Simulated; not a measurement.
**AlSi63 defect cell: levels of theory**

The task, for AlSi63 defect cell: compare levels of theory.

Computed with an electronic-structure code (DFT LDA, scalar-relativistic, plane waves, PAW, and further levels as typed in the inputs, unless a step's input says otherwise).

### Step 1. The system as given

Symmetry: P1, No. 1, triclinic system. Conventional cell: a = 10.804 Å, b = 10.804 Å, c = 10.804 Å, α = 90.00°, β = 90.00°, γ = 90.00°. Around Al (site symmetry 1) lie 4 Si at 2.30 to 2.40 Å. Si (site symmetry 1) has 4 Si at 2.33 to 2.35 Å in its first shell of neighbours. Around Si (site symmetry 1) lie 4 Si at 2.28 to 2.37 Å. Si (site symmetry 1) has 4 Si at 2.34 to 2.37 Å in its first shell of neighbours. Si (site symmetry 1) has 1 Al at 2.32 Å and 3 Si at 2.34 to 2.37 Å in its first shell of neighbours. Si (site symmetry 1) is surrounded by 4 Si at 2.34 to 2.38 Å. Around Si (site symmetry 1) lie 4 Si at 2.30 to 2.35 Å. Si (site symmetry 1) has 4 Si at 2.30 to 2.36 Å in its first shell of neighbours. Only part of the 64 independent sites is listed.

As a file:

```xyz
64
Lattice="10.8040 0.0000 0.0000 0.0000 10.8040 0.0000 0.0000 0.0000 10.8040" Properties=species:S:1:pos:R:3 pbc="T T T"
Al    0.0338   -0.0093    0.0007
Si    0.0082    2.6852    2.7010
Si    2.7010   -0.0351    2.7214
Si    2.7130    2.6885   -0.0034
Si    1.3606    1.3453    1.3456
Si    1.3214    4.0626    4.0540
Si    4.0570    1.3200    4.0845
Si    4.0546    4.0438    1.3911
Si   -0.0009   -0.0290    5.3939
Si   -0.0458    2.7220    8.0947
Si    2.6861    0.0214    8.0700
Si    2.7117    2.6597    5.3888
Si    1.3264    1.3797    6.7878
Si    1.3439    4.0683    9.4499
Si    4.0629    1.3354    9.4193
Si    4.0154    4.0592    6.7975
Si    0.0054    5.3915    0.0382
Si    0.0047    8.1050    2.7061
Si    2.6984    5.3958    2.6723
Si    2.7110    8.1011    0.0239
Si    1.3431    6.7144    1.3485
Si    1.3845    9.4458    4.0337
Si    4.0276    6.7315    4.0455
Si    4.0279    9.4835    1.3448
Si    0.0022    5.4308    5.4321
Si   -0.0043    8.1096    8.1177
Si    2.6971    5.3664    8.1161
Si    2.7189    8.1113    5.3835
Si    1.3466    6.7407    6.7465
Si    1.3764    9.4841    9.4669
Si    4.0625    6.7660    9.4533
Si    4.0500    9.4400    6.7514
Si    5.4472    0.0174   -0.0068
Si    5.3926    2.6837    2.7085
Si    8.1108   -0.0289    2.7107
Si    8.0916    2.7295    0.0031
Si    6.7869    1.3413    1.3447
Si    6.7585    4.0726    4.0628
Si    9.4288    1.3542    4.0519
Si    9.4449    4.0385    1.3855
Si    5.3942   -0.0169    5.4147
Si    5.4046    2.6995    8.1186
Si    8.1128    0.0072    8.1223
Si    8.1087    2.6887    5.3948
Si    6.7421    1.3547    6.7309
Si    6.7159    4.0533    9.4268
Si    9.4145    1.3580    9.4393
Si    9.4634    4.0409    6.7301
Si    5.3771    5.3917   -0.0055
Si    5.3855    8.0974    2.6703
Si    8.1033    5.3661    2.6971
Si    8.1169    8.1248    0.0343
Si    6.7214    6.7677    1.3746
Si    6.7721    9.4349    4.0597
Si    9.4907    6.7226    4.0610
Si    9.4757    9.4396    1.3622
Si    5.3806    5.3858    5.3857
Si    5.4058    8.1012    8.1221
Si    8.0842    5.3994    8.1222
Si    8.1142    8.0765    5.4153
Si    6.7429    6.7602    6.7585
Si    6.7769    9.4558    9.4164
Si    9.4261    6.7671    9.4483
Si    9.4763    9.4590    6.7375
```

### Step 2. Relaxing cell and atoms: AlSi63 defect cell, no spin

input.yaml

```yaml
crystal:
  lattice:
    - [10.804, 0.0, 0.0]
    - [0.0, 10.804, 0.0]
    - [0.0, 0.0, 10.804]
  atoms:
    - { symbol: Al, position: [0.0031294441, -0.0008625275, 6.07556e-05] }
    - { symbol: Si, position: [0.0007543804, 0.2485395723, 0.2500038237] }
    - { symbol: Si, position: [0.2499983517, -0.0032482864, 0.2518838541] }
    - { symbol: Si, position: [0.2511116226, 0.248842227, -0.0003175643] }
    - { symbol: Si, position: [0.1259353931, 0.1245161858, 0.1245506311] }
    - { symbol: Si, position: [0.1223098086, 0.3760266203, 0.3752293241] }
    - { symbol: Si, position: [0.3755080709, 0.1221741493, 0.3780557195] }
    - { symbol: Si, position: [0.3752857007, 0.3742833396, 0.12875615] }
    - { symbol: Si, position: [-8.40171e-05, -0.0026854474, 0.4992498559] }
    - { symbol: Si, position: [-0.0042360517, 0.2519426075, 0.7492290368] }
    - { symbol: Si, position: [0.24862541, 0.0019853205, 0.7469435846] }
    - { symbol: Si, position: [0.2509911687, 0.246178425, 0.498774233] }
    - { symbol: Si, position: [0.1227707889, 0.1277063599, 0.6282694574] }
    - { symbol: Si, position: [0.1243902004, 0.376556337, 0.8746668153] }
    - { symbol: Si, position: [0.376051577, 0.1236063732, 0.8718375801] }
    - { symbol: Si, position: [0.3716621646, 0.3757092222, 0.6291606721] }
    - { symbol: Si, position: [0.0004987257, 0.4990288696, 0.0035394648] }
    - { symbol: Si, position: [0.0004392852, 0.7501877712, 0.2504675634] }
    - { symbol: Si, position: [0.2497549478, 0.4994271078, 0.2473436441] }
    - { symbol: Si, position: [0.2509285896, 0.7498245549, 0.0022086004] }
    - { symbol: Si, position: [0.1243172557, 0.6214709924, 0.1248156042] }
    - { symbol: Si, position: [0.1281461261, 0.8742902201, 0.373352727] }
    - { symbol: Si, position: [0.3727904629, 0.6230562443, 0.3744442915] }
    - { symbol: Si, position: [0.372815657, 0.877772379, 0.1244767952] }
    - { symbol: Si, position: [0.0002011262, 0.5026624204, 0.5027828925] }
    - { symbol: Si, position: [-0.0003938041, 0.7506145395, 0.7513606564] }
    - { symbol: Si, position: [0.2496429925, 0.4967086026, 0.7512119691] }
    - { symbol: Si, position: [0.2516555948, 0.7507691644, 0.4982903653] }
    - { symbol: Si, position: [0.1246371209, 0.6239063869, 0.6244451847] }
    - { symbol: Si, position: [0.1274007501, 0.8778315062, 0.8762392044] }
    - { symbol: Si, position: [0.3760158184, 0.6262525527, 0.8749773377] }
    - { symbol: Si, position: [0.3748599344, 0.8737529708, 0.6248965801] }
    - { symbol: Si, position: [0.5041835376, 0.0016087363, -0.0006333155] }
    - { symbol: Si, position: [0.4991263853, 0.2483996853, 0.2506930218] }
    - { symbol: Si, position: [0.7507248162, -0.0026714581, 0.2509002873] }
    - { symbol: Si, position: [0.7489458122, 0.252641098, 0.0002903443] }
    - { symbol: Si, position: [0.6281798039, 0.1241519311, 0.124466894] }
    - { symbol: Si, position: [0.6255549951, 0.3769547358, 0.3760475426] }
    - { symbol: Si, position: [0.8727165421, 0.1253385796, 0.3750411787] }
    - { symbol: Si, position: [0.8742057227, 0.3738002494, 0.128235056] }
    - { symbol: Si, position: [0.4992773297, -0.0015659434, 0.5011794018] }
    - { symbol: Si, position: [0.5002418048, 0.2498596559, 0.7514463195] }
    - { symbol: Si, position: [0.7509045269, 0.0006704739, 0.7517848954] }
    - { symbol: Si, position: [0.7505250582, 0.2488579749, 0.4993293554] }
    - { symbol: Si, position: [0.6240355936, 0.1253882304, 0.6230044708] }
    - { symbol: Si, position: [0.6216078749, 0.3751631894, 0.8725258783] }
    - { symbol: Si, position: [0.8713865641, 0.1256910973, 0.8736837223] }
    - { symbol: Si, position: [0.8759184106, 0.3740173015, 0.6229230611] }
    - { symbol: Si, position: [0.4976980424, 0.4990467841, -0.000506077] }
    - { symbol: Si, position: [0.4984756385, 0.7494796225, 0.2471564193] }
    - { symbol: Si, position: [0.7500268214, 0.496679658, 0.2496411397] }
    - { symbol: Si, position: [0.7512908073, 0.7520213602, 0.0031736028] }
    - { symbol: Si, position: [0.6221190529, 0.6264045265, 0.1272330289] }
    - { symbol: Si, position: [0.626815174, 0.8732796671, 0.3757623044] }
    - { symbol: Si, position: [0.8784432723, 0.6222282976, 0.3758817803] }
    - { symbol: Si, position: [0.8770590346, 0.8737104942, 0.1260791749] }
    - { symbol: Si, position: [0.4980175999, 0.4984964669, 0.4984874486] }
    - { symbol: Si, position: [0.5003559935, 0.7498315786, 0.7517662259] }
    - { symbol: Si, position: [0.7482593871, 0.4997569869, 0.7517791123] }
    - { symbol: Si, position: [0.7510380918, 0.7475478687, 0.5012314026] }
    - { symbol: Si, position: [0.624114369, 0.6257134145, 0.6255566094] }
    - { symbol: Si, position: [0.6272571619, 0.8752157718, 0.8715682972] }
    - { symbol: Si, position: [0.8724641619, 0.6263534883, 0.8745218135] }
    - { symbol: Si, position: [0.8771065884, 0.8755061807, 0.6236133548] }
scf:
  occupations: { method: gaussian, width: 0.05 }
output:
  forces: true
  stress: false
  eigenvalues: true
hamiltonian:
  xc: lda
kpoints:
  mp_grid: { grid: [2, 2, 2], shift: [0.5, 0.5, 0.5] }
relax:
  f_tol: 0.015
  max_steps: 60
  cell: { stress_tol: 0.05, fix: [shape] }
```

Command:

```sh
$ dft run input.yaml --threads 8 --pin off --max-ram 24576MiB --backend cpu --events-out ev --progress --plain --runs-dir out
```

Standard output:

```text
Warning: RAYON_NUM_THREADS=8 ignored (pool sized by the plan → 8); use --threads N
Engine: dft, x86_64-unknown-linux-gnu
Pseudopotentials: kind: paw
Pseudopotential: Al, paw, valence charge 3, recommended cutoff 420 eV (normal), Al.paw
Pseudopotential: Si, paw, valence charge 4, recommended cutoff 420 eV (normal), Si.paw
Functional definition: SPW92
  exchange = slater_x
  correlation = pw_c
Crystal: 64 atoms, lattice volume = 1261.112 Å³
Basis set: ecut = 420 eV, 24573 PW (Γ)
Bands: 192, of which v1, the nominal top of the filled ones, is band 128 counted from 1 (127 counted from 0)
Symmetry: 1 space group operations
Space group: P1 (ITA 1), of the structure as read, at distance tolerance 1.1e-4 Å
k-points: 4 of 8 (time reversal used)
Non-local potential: Al, projectors of the file, l = 0: 2, l = 1: 2, l = 2: 1
Non-local potential: Si, projectors of the file, l = 0: 2, l = 1: 2, l = 2: 2
PAW form: soft (Blöchl's): semilocal exchange-correlation on the pseudo side does not see the compensation charge
PAW frozen core: Al, regenerated for the run's functional, and the local potential with it (the file was generated under x = pbe(κ = 0.804, μ = 0.2195149727645171), c = pbe(β = 0.06672455060314922))
PAW frozen core: Si, regenerated for the run's functional, and the local potential with it (the file was generated under x = pbe(κ = 0.804, μ = 0.2195149727645171), c = pbe(β = 0.06672455060314922))
PAW one-centre angular grid: Al, 110 points (default); XC on 64 Gauss nodes
PAW one-centre angular grid: Si, 110 points (default); XC on 64 Gauss nodes
Initial density: superposition of atomic densities (neutral atoms: chi_scale 0, normalization atom), corrected by the library's trained network
Initial wavefunctions: pseudopotential atomic-orbital guess
Functional: x = slater, c = lda
SCF iter   1: F=—  HF=-38856.062504 eV  |F-HF|=—  |Δ(HF+E_count)|=         —  Δρ=4.27e-3  dr2=1.54e-1  ethr=1.77e-3  ⟨swp⟩=7.0  Hψ=3890  notcnv=0  defer=39
preconditioner: auto → Kerker (q_TF=auto, 2.090 Å⁻¹)  [metal: Δε(μ)=0.006 eV  Ē_g=7.835 eV  σ=0.050 eV  W_gap=0.06  n_scr=178 (ndim 8)  ℏωp=16.7 eV  f_vac=0.000  D(μ)=31.07/eV (n_scr^D=202)]
SCF iter   2: F=—  HF=-38856.044015 eV  |F-HF|=—  |Δ(HF+E_count)|=   1.85e-2  Δρ=2.48e-3  dr2=5.54e-2  ethr=6.02e-5  ⟨swp⟩=1.2  Hψ=886  notcnv=0  defer=105
preconditioner: auto → Resta (q_TF=auto, 2.090 Å⁻¹)  ε∞=5.5  [insulator: Δε(μ)=0.929 eV  Ē_g=7.836 eV  σ=0.050 eV  W_gap=0.52  n_scr=178 (ndim 8)  ℏωp=16.7 eV  f_vac=0.000  D(μ)=32.26/eV (n_scr^D=202)  ε∞_Penn≈5.5]
SCF iter   3: F=—  HF=-38856.033417 eV  |F-HF|=—  |Δ(HF+E_count)|=   1.06e-2  Δρ=1.89e-4  dr2=9.35e-4  ethr=2.17e-5  ⟨swp⟩=2.2  Hψ=920  notcnv=0  defer=105
SCF iter   4: F=—  HF=-38856.033263 eV  |F-HF|=—  |Δ(HF+E_count)|=   1.53e-4  Δρ=6.48e-5  dr2=1.06e-4  ethr=3.66e-7  ⟨swp⟩=2.0  Hψ=929  notcnv=0  defer=105
SCF iter   5: F=—  HF=-38856.033281 eV  |F-HF|=—  |Δ(HF+E_count)|=   1.79e-5  Δρ=1.94e-5  dr2=1.30e-5  ethr=4.17e-8  ⟨swp⟩=2.0  Hψ=889  notcnv=0  defer=105
SCF iter   6: F=—  HF=-38856.032347 eV  |F-HF|=—  |Δ(HF+E_count)|=   9.34e-4  Δρ=7.33e-6  dr2=1.60e-6  ethr=5.10e-9  ⟨swp⟩=2.0  Hψ=821  notcnv=0  defer=105
SCF iter   7: F=-38856.032347 eV  HF=-38856.032347 eV  |F-HF|=6.00e-8  |Δ(HF+E_count)|=   6.31e-8  Δρ=1.68e-6  dr2=9.34e-8  ethr=3.92e-11  ⟨swp⟩=15.8  Hψ=5003  notcnv=0
SCF 1 converged in 7 iterations: F = -38856.032347 eV  dr2 = 9.34e-8
relax step   1: F+E_penalty+E_count = -38856.03234701 eV  Δ(F+E_penalty+E_count) = +0.000e0 eV  max|allowed force component| = 8.392e-1 eV/Å  Δτ_max = 0.0000 Å  P = +0.489 GPa  Ω = 1261.112 Å³  fix = [alpha, beta, gamma, b/a, c/a]  reactions: b/a +0.006, c/a +0.027 GPa; alpha -0.152, beta +0.294, gamma -0.098 GPa/rad  (7 SCF iters, dr2 threshold 1.00e-7 eV, accepted)
[... 12 lines left out ...]
[... 119 lines left out ...]
    - { symbol: Si, position: [0.12474401331775822, 0.1244207718961601, 0.6257277218165825] }
    - { symbol: Si, position: [0.1247668378844021, 0.37418288826209173, 0.8754174965285123] }
    - { symbol: Si, position: [0.3744430237722276, 0.12442437650890975, 0.8754281306624743] }
    - { symbol: Si, position: [0.37477413151639916, 0.3745138456783675, 0.6253971391626448] }
    - { symbol: Si, position: [-7.389903780063207e-5, 0.49963579147930703, 0.000224267423501819] }
    - { symbol: Si, position: [-0.001013568728911232, 0.7487619296052342, 0.2510864463830281] }
    - { symbol: Si, position: [0.24965995369077876, 0.4996793464189053, 0.24994807413688744] }
    - { symbol: Si, position: [0.25081129437234373, 0.7487942232734407, -0.0007234712736585562] }
    - { symbol: Si, position: [0.12474266889059113, 0.625163700966016, 0.12499686977593043] }
    - { symbol: Si, position: [0.12472880278582973, 0.8748419277297477, 0.37472237352339655] }
    - { symbol: Si, position: [0.3747621073879718, 0.6248115876952033, 0.3750580615913972] }
    - { symbol: Si, position: [0.37446695079778136, 0.8748516072833918, 0.12502095006166244] }
    - { symbol: Si, position: [-8.91774899588889e-5, 0.4996682187051136, 0.5002293864903127] }
    - { symbol: Si, position: [0.0009042332963544498, 0.748827836119121, 0.7494228230170327] }
    - { symbol: Si, position: [0.24965907086875397, 0.49962569162936266, 0.7504624828343431] }
    - { symbol: Si, position: [0.24967976040475626, 0.7499072380413111, 0.5001816428487849] }
    - { symbol: Si, position: [0.1247566515801038, 0.6239434942157279, 0.624485943062009] }
    - { symbol: Si, position: [0.12825463499659812, 0.8714405273986152, 0.8719825517548478] }
    - { symbol: Si, position: [0.3756662304100618, 0.6239227720430234, 0.8753836797991474] }
    - { symbol: Si, position: [0.37569676586864004, 0.8748214830562876, 0.6245020893299452] }
    - { symbol: Si, position: [0.49995183302864776, -0.0003365639137771997, 0.00023809363045076065] }
    - { symbol: Si, position: [0.49998388666547483, 0.24935431545112594, 0.2499907147604871] }
    - { symbol: Si, position: [0.7490445002799703, -0.0013419656882150206, 0.25109923634636505] }
    - { symbol: Si, position: [0.7490547843857748, 0.2505402137127772, -0.0006741024242778963] }
    - { symbol: Si, position: [0.6254558774466611, 0.12444724730982545, 0.12504790749096262] }
    - { symbol: Si, position: [0.6251210371096433, 0.37450145483524944, 0.37505198024027064] }
    - { symbol: Si, position: [0.8751341626628121, 0.1244190554665451, 0.37472308309458274] }
    - { symbol: Si, position: [0.8751627780126943, 0.3741739770700324, 0.1250545449642869] }
    - { symbol: Si, position: [0.49991723182027986, -0.00036984942648237026, 0.5002635147478026] }
    - { symbol: Si, position: [0.4998584232709454, 0.24942403378862588, 0.7505125967615378] }
    - { symbol: Si, position: [0.749083311781919, 0.0006033535259554004, 0.7493738266779874] }
    - { symbol: Si, position: [0.7502067660466286, 0.24940433334451556, 0.5001552485622426] }
    - { symbol: Si, position: [0.6241957023253597, 0.12456298859317204, 0.6244907006799334] }
    - { symbol: Si, position: [0.6241874555382682, 0.3754466579516752, 0.875399742444428] }
    - { symbol: Si, position: [0.8715911155302085, 0.12807932940682204, 0.871895979962353] }
    - { symbol: Si, position: [0.8751207267073371, 0.3754037498083253, 0.6244885463508395] }
    - { symbol: Si, position: [0.49990879063670224, 0.4996805207539212, 0.0002370615207231434] }
    - { symbol: Si, position: [0.4998766180720683, 0.7498993760799009, 0.2500156262995557] }
    - { symbol: Si, position: [0.7501697465862471, 0.4996007900567722, 0.24995882512154713] }
    - { symbol: Si, position: [0.7490748097662233, 0.7487950088386661, 0.0011972931228709453] }
    - { symbol: Si, position: [0.6241913519769782, 0.6239318572353709, 0.12507505970406968] }
    - { symbol: Si, position: [0.6241817982433181, 0.8748362581550383, 0.37602457065384265] }
    - { symbol: Si, position: [0.8750926498565845, 0.6239072620411819, 0.3759597700676234] }
    - { symbol: Si, position: [0.8716434363930964, 0.8713792763994667, 0.12854804433695605] }
    - { symbol: Si, position: [0.49993683962766217, 0.4996492679808317, 0.500233791217158] }
    - { symbol: Si, position: [0.4999950385502088, 0.7499284200451597, 0.7505302033605936] }
    - { symbol: Si, position: [0.7501846618390132, 0.4997214789324894, 0.7504708796622593] }
    - { symbol: Si, position: [0.750204568679597, 0.7499103412538763, 0.5002883946969737] }
    - { symbol: Si, position: [0.6251114412239097, 0.6248729148512736, 0.6254000899663331] }
    - { symbol: Si, position: [0.6254698468568644, 0.8748737737810531, 0.8754491629630184] }
    - { symbol: Si, position: [0.875148485435126, 0.6251695154266899, 0.8754413727407412] }
    - { symbol: Si, position: [0.8751593044995689, 0.8748522926650878, 0.6257517290409501] }
```

Wall time 45 s (8 threads of AMD EPYC 9R45 (Zen 5), shared host); peak memory 4.2 GiB.

The steps of the relaxation:

| step | E - E(step 1) (eV/cell) | largest force component (eV/Å) | pressure (GPa) | volume (Å³) |
| --- | --- | --- | --- | --- |
| 1 | 0.0000 | 0.8392 | 0.49 | 1261.11 |
| 2 | -0.4677 | 0.2494 | 0.12 | 1264.81 |
| 3 | -0.5098 | 0.0411 | -0.04 | 1266.88 |
| 4 | -0.5110 | 0.0055 | 0.00 | 1266.35 |
| 5 | -0.5129 | 0.0055 | 0.00 | 1266.35 |

Step 1 is the start. Step 5 repeats the geometry before it on a plane-wave basis chosen anew for that cell, so its energy need not be comparable with the rows above.

|  | before | after | change |
| --- | --- | --- | --- |
| a (Å) | 10.804 | 10.819 | +0.1 % |
| b (Å) | 10.804 | 10.819 | +0.1 % |
| c (Å) | 10.804 | 10.819 | +0.1 % |
| volume (Å³/atom) | 19.70 | 19.79 | +0.4 % |
| shortest distance (Å) | 2.277 | 2.326 | +2.2 % |
| space group (0.01 Å) | P1 | P-43m | changed |

[end of part 1 of 3]
